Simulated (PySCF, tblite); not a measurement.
**C7H12BF: geometry, infrared bands and NMR shifts**

Aim: predict the infrared bands and NMR shifts of C7H12BF (`C=C(C)/C=C(/BF)CC`).

The runs use tblite 0.8.0 and PySCF 2.14.0, with density-fitted response routines of our own; the level of theory stands in each step. All values are computed, except where a source is named. Atoms are numbered from 0 throughout.

## (1) Starting geometry

21 atoms, charge 0, multiplicity 1; geometry from: force field or distance geometry start.

Bonds of the start (Å): C0–C1 1.38, C1–C2 1.46, C1–C3 1.42, C3–C4 1.29, C4–B5 1.59, B5–F6 1.45, C4–C7 1.47, C7–C8 1.53, C0–H9 1.06, C0–H10 1.07, C2–H11 1.13, C2–H12 1.12, C2–H13 1.10, C3–H14 1.12, B5–H15 1.21, C7–H16 1.07, C7–H17 1.16, C8–H18 1.11, C8–H19 1.10, C8–H20 1.11.

## (2) Relaxing the molecule with GFN2-xTB

Job settings and geometry (Å):

```
{"job": {"kind": "relax", "xc": "GFN2-xTB", "basis": "xTB"}, "charge": 0, "multiplicity": 1}
C      2.545200    -1.177100     1.007900
C      1.571500    -0.397100     0.406900
C      2.077000     0.898400    -0.031500
C      0.290700    -1.010800     0.357700
C     -0.830800    -0.580100    -0.114100
B     -2.099900    -1.535200    -0.013000
F     -1.874400    -2.883900    -0.485900
C     -1.057300     0.707000    -0.779500
C     -2.064200     1.554500    -0.005800
H      3.492800    -0.696300     1.049500
H      2.300400    -2.154500     1.381200
H      3.146400     0.952100     0.320700
H      1.503500     1.734600     0.452100
H      2.041000     1.031200    -1.125900
H      0.224200    -2.035200     0.817500
H     -2.649600    -1.465100     1.061200
H     -0.175100     1.282100    -0.949600
H     -1.583200     0.533700    -1.798200
H     -2.951300     0.965400     0.301100
H     -2.356600     2.408100    -0.626400
H     -1.559000     1.885300     0.928600
```

Command:

```
OMP_NUM_THREADS=1 python probes_run.py task.json out
```

One launch serves the whole session: the jobs run in the order shown.

Output:

```text
step      E/eV     max force
  0    -735.03040    4.076
  1    -735.62436    3.278
  2    -735.91048    1.617
  3    -736.03176    1.011
  4    -736.14411    0.867
  5    -736.18574    0.864
  6    -736.21560    0.554
  7    -736.24935    0.492
  8    -736.27071    0.425
  9    -736.28552    0.273
 10    -736.29717    0.229
 11    -736.30503    0.194
 12    -736.31059    0.204
 13    -736.31566    0.198
 14    -736.32130    0.217
 15    -736.32800    0.214
 16    -736.33523    0.229
 17    -736.34207    0.210
 18    -736.34781    0.151
 19    -736.35199    0.141
 20    -736.35512    0.120
 21    -736.35825    0.142
 22    -736.36188    0.133
 23    -736.36573    0.142
 24    -736.36924    0.123
 25    -736.37264    0.128
 26    -736.37695    0.148
 27    -736.38328    0.174
 28    -736.39172    0.250
 29    -736.40134    0.248
 30    -736.41188    0.187
 31    -736.42311    0.237
 32    -736.43258    0.363
 33    -736.42893    0.423
 34    -736.44705    0.209
 35    -736.45204    0.256
 36    -736.45945    0.239
 37    -736.46653    0.228
 38    -736.47884    0.207
 39    -736.48667    0.367
 40    -736.49830    0.382
 41    -736.50880    0.352
 42    -736.52679    0.322
 43    -736.53299    0.148
 44    -736.54010    0.187
 45    -736.54603    0.178
 46    -736.55102    0.127
 47    -736.55344    0.128
 48    -736.55542    0.121
 49    -736.55795    0.105
 50    -736.56092    0.123
 51    -736.56380    0.111
 52    -736.56674    0.096
 53    -736.56866    0.090
 54    -736.57044    0.086
 55    -736.57212    0.071
 56    -736.57366    0.073
 57    -736.57487    0.073
 58    -736.57574    0.082
 59    -736.57656    0.073
 60    -736.57760    0.064
 61    -736.57843    0.061
 62    -736.57902    0.048
 63    -736.57940    0.038
 64    -736.57971    0.034
 65    -736.57998    0.038
 66    -736.58020    0.030
 67    -736.58041    0.037
 68    -736.58070    0.043
 69    -736.58110    0.049
 70    -736.58161    0.055
 71    -736.58212    0.060
 72    -736.58262    0.055
 73    -736.58318    0.058
 74    -736.58387    0.073
 75    -736.58449    0.057
 76    -736.58487    0.040
 77    -736.58511    0.039
 78    -736.58530    0.039
 79    -736.58554    0.039
 80    -736.58586    0.038
 81    -736.58612    0.040
 82    -736.58647    0.052
 83    -736.58690    0.052
 84    -736.58732    0.048
 85    -736.58765    0.052
 86    -736.58793    0.051
 87    -736.58816    0.045
 88    -736.58837    0.037
 89    -736.58863    0.035
 90    -736.58888    0.029
 91    -736.58907    0.028
 92    -736.58923    0.026
 93    -736.58938    0.032
 94    -736.58956    0.027
 95    -736.58979    0.027
 96    -736.59001    0.025
 97    -736.59014    0.026
 98    -736.59026    0.023
 99    -736.59047    0.031
100    -736.59071    0.029
101    -736.59094    0.032
102    -736.59115    0.038
103    -736.59137    0.033
104    -736.59159    0.028
105    -736.59180    0.030
106    -736.59196    0.026
107    -736.59208    0.021
108    -736.59217    0.019
109    -736.59225    0.022
110    -736.59232    0.021
111    -736.59238    0.024
112    -736.59245    0.020
113    -736.59252    0.016
114    -736.59257    0.014
115    -736.59260    0.015
116    -736.59264    0.020
117    -736.59270    0.020
118    -736.59280    0.019
119    -736.59291    0.021
120    -736.59301    0.024
121    -736.59310    0.021
122    -736.59321    0.020
123    -736.59330    0.018
124    -736.59336    0.017
125    -736.59340    0.018
126    -736.59343    0.016
127    -736.59346    0.010
128    -736.59347    0.007
```

Step by step: (not every step is listed)

| step | energy from step 0 (eV) | largest force (eV/Å) |
| --- | --- | --- |
| 0 | 0.0000 | 4.0760 |
| 1 | -0.5940 | 3.2781 |
| 2 | -0.8801 | 1.6174 |
| 3 | -1.0014 | 1.0106 |
| 4 | -1.1137 | 0.8672 |
| 5 | -1.1553 | 0.8644 |
| 6 | -1.1852 | 0.5543 |
| 7 | -1.2190 | 0.4920 |
| 8 | -1.2403 | 0.4254 |
| 19 | -1.3216 | 0.1409 |
| 30 | -1.3815 | 0.1869 |
| 41 | -1.4784 | 0.3521 |
| 52 | -1.5363 | 0.0959 |
| 63 | -1.5490 | 0.0379 |
| 74 | -1.5535 | 0.0729 |
| 85 | -1.5573 | 0.0525 |
| 96 | -1.5596 | 0.0246 |
| 107 | -1.5617 | 0.0214 |
| 118 | -1.5624 | 0.0188 |
| 123 | -1.5629 | 0.0180 |
| 124 | -1.5630 | 0.0175 |
| 125 | -1.5630 | 0.0179 |
| 126 | -1.5630 | 0.0157 |
| 127 | -1.5631 | 0.0105 |
| 128 | -1.5631 | 0.0066 |

Distances of close pairs at the start and the end, largest changes first:

```
  bond  before (Å)  after (Å)  change (Å)
 B5–F6       1.447      1.324      -0.122
C7–H17       1.159      1.092      -0.067
 C3–C4       1.291      1.355      +0.064
 C0–C1       1.385      1.338      -0.046
 C4–C7       1.467      1.509      +0.042
 C1–C2       1.458      1.500      +0.042
C3–H14       1.125      1.085      -0.040
C2–H11       1.127      1.088      -0.039
```

The end geometry stands in the next job.

## (3) Vibrational analysis with GFN2-xTB

Job settings and geometry (Å):

```
{"job": {"kind": "ir", "xc": "GFN2-xTB", "basis": "xTB"}, "charge": 0, "multiplicity": 1}
C      2.627438    -1.151078     0.989305
C      1.630666    -0.432698     0.458418
C      1.892475     0.977508     0.018100
C      0.327108    -1.065079     0.349721
C     -0.861895    -0.686577    -0.177383
B     -2.053530    -1.673709    -0.052586
F     -1.880963    -2.839904     0.551145
C     -1.149223     0.635148    -0.846398
C     -1.787690     1.608405     0.147301
H      3.618503    -0.746761     1.109834
H      2.488646    -2.168903     1.312475
H      2.882454     1.289535     0.344319
H      1.159529     1.661528     0.437688
H      1.858671     1.051767    -1.068144
H      0.331823    -2.055115     0.794041
H     -3.134875    -1.469696    -0.465497
H     -0.255452     1.079364    -1.274990
H     -1.856927     0.461232    -1.660205
H     -2.711399     1.189234     0.539708
H     -2.013115     2.555017    -0.338951
H     -1.121163     1.797724     0.986331
```

Output:

```text
mode    cm-1     km/mol
  1      19.4      0.08
  2      87.3      0.64
  3      99.9      0.31
  4     144.4      0.46
  5     149.0      0.61
  6     201.8      0.05
  7     230.7      0.62
  8     257.0      0.73
  9     261.6      1.22
 10     327.1      0.27
 11     432.5      2.11
 12     432.8      7.71
 13     478.4      3.37
 14     560.9      0.45
 15     602.6     10.90
 16     680.3      1.53
 17     747.8    101.72
 18     785.7     14.66
 19     827.9     11.76
 20     888.4      0.54
 21     890.0     24.12
 22     911.1     10.40
 23     976.4      1.33
 24     979.4     26.10
 25    1032.6      4.12
 26    1034.1      6.26
 27    1054.1     12.72
 28    1076.0     12.05
 29    1087.1      5.51
 30    1163.4     44.56
 31    1234.8     48.50
 32    1275.0    408.64
 33    1305.6      1.15
 34    1318.4      7.62
 35    1371.3     15.77
 36    1395.3      5.18
 37    1407.8      1.41
 38    1430.5      0.96
 39    1475.7      4.30
 40    1486.7      4.41
 41    1496.2      3.16
 42    1509.9      3.23
 43    1513.6      1.98
 44    1604.3     77.81
 45    1643.6      4.27
 46    2600.3    176.86
 47    2973.0     33.36
 48    3007.4     19.54
 49    3026.4     44.28
 50    3028.6     29.80
 51    3032.3     32.06
 52    3034.0     19.01
 53    3037.5     25.43
 54    3044.3     14.93
 55    3052.8     39.49
 56    3102.9     15.62
 57    3128.4     43.26
```

The strongest bands and the atoms that carry them (share of the mass-weighted mode):

```csv
cm⁻¹,km/mol,atoms
748,101.7,"H15 46 %, B5 34 %, C4 11 %"
1163,44.6,"C4 27 %, H16 15 %, B5 15 %, C7 14 %"
1235,48.5,"H16 33 %, H17 21 %, C8 11 %"
1275,408.6,"B5 51 %, C4 13 %, F6 11 %"
1604,77.8,"C3 48 %, C4 42 %"
2600,176.9,H15 92 %
3026,44.3,H20 78 %
3128,43.3,"H10 48 %, H9 42 %"
```

## (4) Nuclear shieldings: PBE0/pcSseg-1

The job, as its differences from that of step 3:

```diff
@@ -1,2 +1,2 @@
-{"job": {"kind": "ir", "xc": "GFN2-xTB", "basis": "xTB"}, "charge": 0, "multiplicity": 1}
+{"job": {"kind": "nmr", "xc": "PBE0", "basis": "pcSseg-1"}, "charge": 0, "multiplicity": 1}
 C      2.627438    -1.151078     0.989305
```

With the program's defaults for keys left out, this is: GIAO PBE0/pcSseg-1 NMR shielding, non-relativistic, gas phase.

Output:

```text
coarse grid: 17216 points
cycle   1  E = -398.0377518271  dE =  9.352e-01  |g| = 5.691e-01  |ddm| = 4.101e+00
cycle   2  E = -398.0131481328  dE =  2.460e-02  |g| = 7.283e-01  |ddm| = 1.067e+00
cycle   3  E = -398.1074470465  dE = -9.430e-02  |g| = 8.498e-02  |ddm| = 5.840e-01
cycle   4  E = -398.1086554007  dE = -1.208e-03  |g| = 2.964e-02  |ddm| = 8.788e-02
cycle   5  E = -398.1088429169  dE = -1.875e-04  |g| = 6.189e-03  |ddm| = 3.402e-02
cycle   6  E = -398.1088516372  dE = -8.720e-06  |g| = 2.784e-03  |ddm| = 1.014e-02
final grid: 165736 points
cycle   7  E = -398.1672395432  dE = -6.489e-05  |g| = 1.046e-02  |ddm| = 4.806e-02
cycle   8  E = -398.1672179344  dE =  2.161e-05  |g| = 1.384e-02  |ddm| = 2.240e-02
cycle   9  E = -398.1672663477  dE = -4.841e-05  |g| = 2.604e-03  |ddm| = 1.409e-02
cycle  10  E = -398.1672680857  dE = -1.738e-06  |g| = 3.252e-04  |ddm| = 2.501e-03
cycle  11  E = -398.1672681081  dE = -2.237e-08  |g| = 1.314e-04  |ddm| = 4.314e-04
cycle  12  E = -398.1672681115  dE = -3.391e-09  |g| = 5.957e-05  |ddm| = 1.588e-04
cycle  13  E = -398.1672681125  dE = -9.557e-10  |g| = 1.229e-05  |ddm| = 6.709e-05
converged SCF energy = -398.1672681125

GIAO shielding tensors (ppm)
atom      isotropic    diamagn.    paramagn.     s11        s22        s33       span
  0 C       49.336     251.179    -201.843    -52.348     64.829    135.527    187.875
  1 C       35.404     258.851    -223.447    -79.583     25.958    159.836    239.419
  2 C      162.359     248.607     -86.248    148.482    158.181    180.414     31.932
  3 C       32.012     255.603    -223.591    -75.800     30.858    140.977    216.776
  4 C       38.106     260.125    -222.019    -52.133      0.470    165.982    218.115
  5 B       52.806     192.883    -140.077      6.542     65.781     86.095     79.553
  6 F      210.059     469.142    -259.083     30.331    110.027    489.820    459.489
  7 C      159.608     248.065     -88.457    145.449    162.818    170.555     25.106
  8 C      166.801     248.274     -81.472    152.964    160.991    186.448     33.484
  9 H       25.950      29.981      -4.032     22.706     25.035     30.108      7.402
 10 H       26.014      31.470      -5.456     22.999     24.887     30.156      7.157
 11 H       29.664      29.794      -0.130     25.371     28.731     34.891      9.520
 12 H       29.482      31.936      -2.453     24.738     29.625     34.084      9.347
 13 H       29.223      30.760      -1.537     25.333     28.712     33.622      8.289
 14 H       24.369      35.404     -11.035     21.313     22.191     29.604      8.292
 15 H       26.368      30.199      -3.831     24.477     25.843     28.784      4.306
 16 H       28.811      33.786      -4.975     24.278     28.310     33.846      9.567
 17 H       29.436      31.694      -2.258     25.866     27.156     35.285      9.419
 18 H       30.586      30.306       0.280     26.668     29.076     36.015      9.347
 19 H       30.442      29.013       1.428     26.472     26.980     37.872     11.400
 20 H       30.910      31.485      -0.575     26.741     30.601     35.390      8.649
```

It took 2 min on 1 thread of Intel Xeon at 2.50GHz, shared host; peak memory 1.1 GiB.

The references, computed at this level on geometries of the same kind, shield at (ppm): 1H TMS 31.72, 13C TMS 186.9, 19F CFCl3 170.9, 11B BF3·OEt2 100.1. Their shielding less the atom's gives the shift. The references are single molecules in the gas phase, so shifts against H2O, NH3, PH3, H3PO4 or CFCl3 are not on the usual liquid scales and can be off by tens of ppm. Atoms listed in one row are averaged.

```csv
atoms,environment,σ (ppm),δ (ppm),δ scaled to CDCl3
C3,alkene CH,32.0,154.9,149.3
C1,fully substituted alkene carbon,35.4,151.5,146.0
C4,fully substituted alkene carbon,38.1,148.8,143.3
C0,terminal =CH2 carbon,49.3,137.6,132.4
C7,allylic sp3 CH2,159.6,27.3,24.7
C2,allylic methyl carbon,162.4,24.6,22.1
C8,methyl carbon,166.8,20.1,17.7
H14,hydrogen on an alkene CH,24.37,7.35,7.03
H9,hydrogen on a terminal =CH2 carbon,25.95,5.77,5.54
H10,hydrogen on a terminal =CH2 carbon,26.01,5.70,5.48
H15,"hydrogen on a boron bonded to C, F",26.37,5.35,–
"H16, H17",hydrogen on an allylic sp3 CH2,29.12,2.59,2.55
"H11, H12, H13",hydrogen on an allylic methyl carbon,29.46,2.26,2.24
"H18, H19, H20",hydrogen on a methyl carbon,30.65,1.07,1.11
B5,"boron bonded to C, F, H",52.8,47.3,–
F6,fluorine bonded to B,210.1,-39.1,–
```

The scaled column applies a straight-line fit of computed shieldings to shifts measured in CDCl3, and one for carbons that bear F (root-mean-square error 0.16 ppm for H, 1.9 ppm for C).

The run also stored atomic charges by several schemes (e):

| atoms | Mulliken | IAO | Hirshfeld | ESP fit |
| --- | --- | --- | --- | --- |
| C0 | -0.05 | -0.30 | -0.09 | -0.64 |
| C1 | -0.42 | 0.02 | 0.01 | 0.45 |
| C2 | -0.15 | -0.42 | -0.11 | -0.55 |
| C3 | 0.02 | -0.10 | -0.03 | -0.29 |
| C4 | -0.43 | -0.17 | -0.08 | -0.27 |
| B5 | 0.54 | 0.37 | 0.20 | 0.52 |
| F6 | -0.29 | -0.31 | -0.13 | -0.28 |
| C7 | -0.18 | -0.25 | -0.07 | 0.19 |
| C8 | -0.27 | -0.41 | -0.12 | -0.32 |

Mayer bond orders: C0–C1 1.89, C1–C2 1.06, C1–C3 1.10, C3–C4 1.75, C4–B5 0.99, B5–F6 1.12, C4–C7 1.05, C7–C8 1.04.

## (5) Results

| quantity | value |
| --- | --- |
| strongest single infrared mode (GFN2-xTB) | 1275 cm⁻¹, 409 km/mol |
| zero-point energy (GFN2-xTB) | 108.6 kcal/mol |
| 13C shifts against TMS (PBE0/pcSseg-1) | 154.9, 151.5, 148.8, 137.6, 27.3, 24.6, 20.1 ppm |
| 1H shifts against TMS (PBE0/pcSseg-1, means over atoms taken as alike) | 7.35, 5.77, 5.70, 5.35, 2.59, 2.26, 1.07 ppm |
| 11B shifts against BF3·OEt2 (PBE0/pcSseg-1) | 47.3 ppm |
| 19F shifts against CFCl3 (PBE0/pcSseg-1) | -39.1 ppm |

What this shows: Relaxing lowered the energy by 1.563 eV in 128 steps; the close pair that moved most is B5–F6, from 1.447 to 1.324 Å. All 57 modes are real, so the xTB geometry is a minimum. The strongest single mode, at 1275 cm⁻¹, moves mainly B5. Unscaled tight-binding wavenumbers are off by several per cent, some by more. Its intensities can rank the bands wrongly. The most deshielded hydrogen is H14 (hydrogen on an alkene CH), at 7.35 ppm: olefinic region. At PBE0/pcSseg-1: The widest tensor belongs to F6: span 459 ppm, with a paramagnetic part of -259 ppm.
